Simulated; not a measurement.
**BNH6 (SMILES [BH3-][NH3+]) at HSE06/STO-3G**

Aim: the electronic atomisation energy of BNH6 at HSE06/STO-3G, from 4 runs. 

The calculation is run with an electronic-structure code.

48 further runs of the same task are left out: 2 that didn't finish, 46 set aside as unsound or not needed.

### Step 1. The molecule

BNH6 has 8 atoms, charge 0, and is taken as a singlet. SMILES: `[BH3-][NH3+]`. The shape is that of a PBE0-D4/def2-TZVP optimisation.

Bond lengths: B1–N2 1.639 Å, B1–H3 1.212 Å, B1–H4 1.212 Å, B1–H5 1.212 Å, N2–H6 1.015 Å, N2–H7 1.015 Å, N2–H8 1.015 Å. Some angles: B1–N2–H6 110.9°, B1–N2–H7 110.9°, B1–N2–H8 110.9°, N2–B1–H3 105.3°, N2–B1–H4 105.3°, N2–B1–H5 105.3°, H6–N2–H7 108.0°, H6–N2–H8 108.0°, H7–N2–H8 108.0°, H3–B1–H4 113.3°.

### Step 2. A single-point energy at HSE06/STO-3G

run.yaml reads:

```yaml
crystal:
  periodic: [false, false, false]
  atoms:
    - {symbol: B, position_ang: [-0.191300, 0.250800, -0.775400]}
    - {symbol: "N", position_ang: [0.206500, -0.255100, 0.731700]}
    - {symbol: H, position_ang: [-0.078200, -0.728400, -1.481000]}
    - {symbol: H, position_ang: [-1.332600, 0.649700, -0.687200]}
    - {symbol: H, position_ang: [0.604400, 1.126600, -1.038400]}
    - {symbol: H, position_ang: [0.140800, 0.507000, 1.398700]}
    - {symbol: H, position_ang: [1.156600, -0.611300, 0.755300]}
    - {symbol: H, position_ang: [-0.414000, -0.996500, 1.040500]}
basis:
  gaussian:
    orbitals: STO-3G
hamiltonian:
  xc: hse06
accuracy: high
```

Run with:

```
$ dft run run.yaml --threads 1 --pin off --max-ram 2610MiB --events-out events.jsonl --progress --plain --runs-dir runs
```

The log of the run:

```text
Warning: RAYON_NUM_THREADS=1 ignored (pool sized by the plan → 1); use --threads N
Functional definition: HSE06
  name "HSE06"
  parameter a = 0.25
  parameter omega = 0.11/bohr
  exchange = pbe_x - a*pbe_x_sr(omega) + a*exact_x_sr(omega)
  correlation = pbe_c
276 factors; integrals over basis functions are off by at most 8.0e-9 eV
66 factors; integrals over basis functions are off by at most 2.9e-10 eV
mean field evaluation 1: about -2232.4788 eV, gradient 1.0e1 eV
mean field evaluation 2: about -2232.8650 eV, gradient 5.4e0 eV
mean field evaluation 4: about -2232.9422 eV, gradient 1.1e-1 eV
mean field evaluation 8: about -2232.9098 eV, gradient 4.0e-3 eV
mean field -2232.90980570 eV, -82.0579218389 hartree, gradient 4.9e-8 eV, S^2 0.000000; 0 other end points of the search recorded, 0 dependent functions left out
reference -2232.90980773 eV, -82.0579219133 hartree; 9, 9 occupied and 7, 7 virtual orbitals, 276 factors
Total energy: -2232.90980773 eV, -82.0579219133 hartree
```

Wall time 1.4 s (1 thread of Arm Neoverse V1, shared host); peak memory 0.096 GiB.

### Step 3. The B atom at the same level

run.yaml reads:

```yaml
crystal:
  periodic: [false, false, false]
  atoms:
    - {symbol: B, position_ang: [0.000000, 0.000000, 0.000000]}
basis:
  gaussian: {orbitals: STO-3G}
magnetization: {spin_polarized: true, initial_magnetization: 1}
hamiltonian: {xc: hse06}
accuracy: high
```

Run the same way, it converges to -24.23396 Eh (log not shown).

### Step 4. The H atom at the same level

input.yaml reads:

```yaml
crystal:
  periodic: [false, false, false]
  atoms:
    - {symbol: H, position_ang: [0.000000, 0.000000, 0.000000]}
basis:
  gaussian:
    orbitals: STO-3G
magnetization:
  spin_polarized: true
  initial_magnetization: 1
hamiltonian:
  xc: {name: HSE06}
accuracy: high
```

Run the same way, it converges to -0.46620 Eh (log not shown).

### Step 5. The N atom, same level

molecule.yaml reads:

```yaml
crystal:
  periodic: [false, false, false]
  atoms:
    - {symbol: N, position_ang: [0.000000, 0.000000, 0.000000]}
basis:
  gaussian:
    orbitals: STO-3G
magnetization:
  spin_polarized: true
  initial_magnetization: 3
hamiltonian:
  xc: hse06
accuracy: high
```

Run the same way, it converges to -53.83615 Eh (log not shown).

### Step 6. Summary of results

Level: HSE06/STO-3G.

| quantity | value |
| --- | --- |
| molecule: total energy | -82.05792 Eh |
| B atom: total energy | -24.23396 Eh |
| B atom: ⟨S²⟩ | 0.750 |
| H atom: total energy | -0.46620 Eh |
| H atom: ⟨S²⟩ | 0.750 |
| N atom: total energy | -53.83615 Eh |
| N atom: ⟨S²⟩ | 3.750 |
| electronic atomisation energy | 32.398 eV |

**Reading.** Taking the molecule apart into free atoms costs 32.40 eV (747 kcal/mol), before zero-point energy and without spin-orbit coupling. In a minimal basis such a difference can be off by several eV, whatever the method.
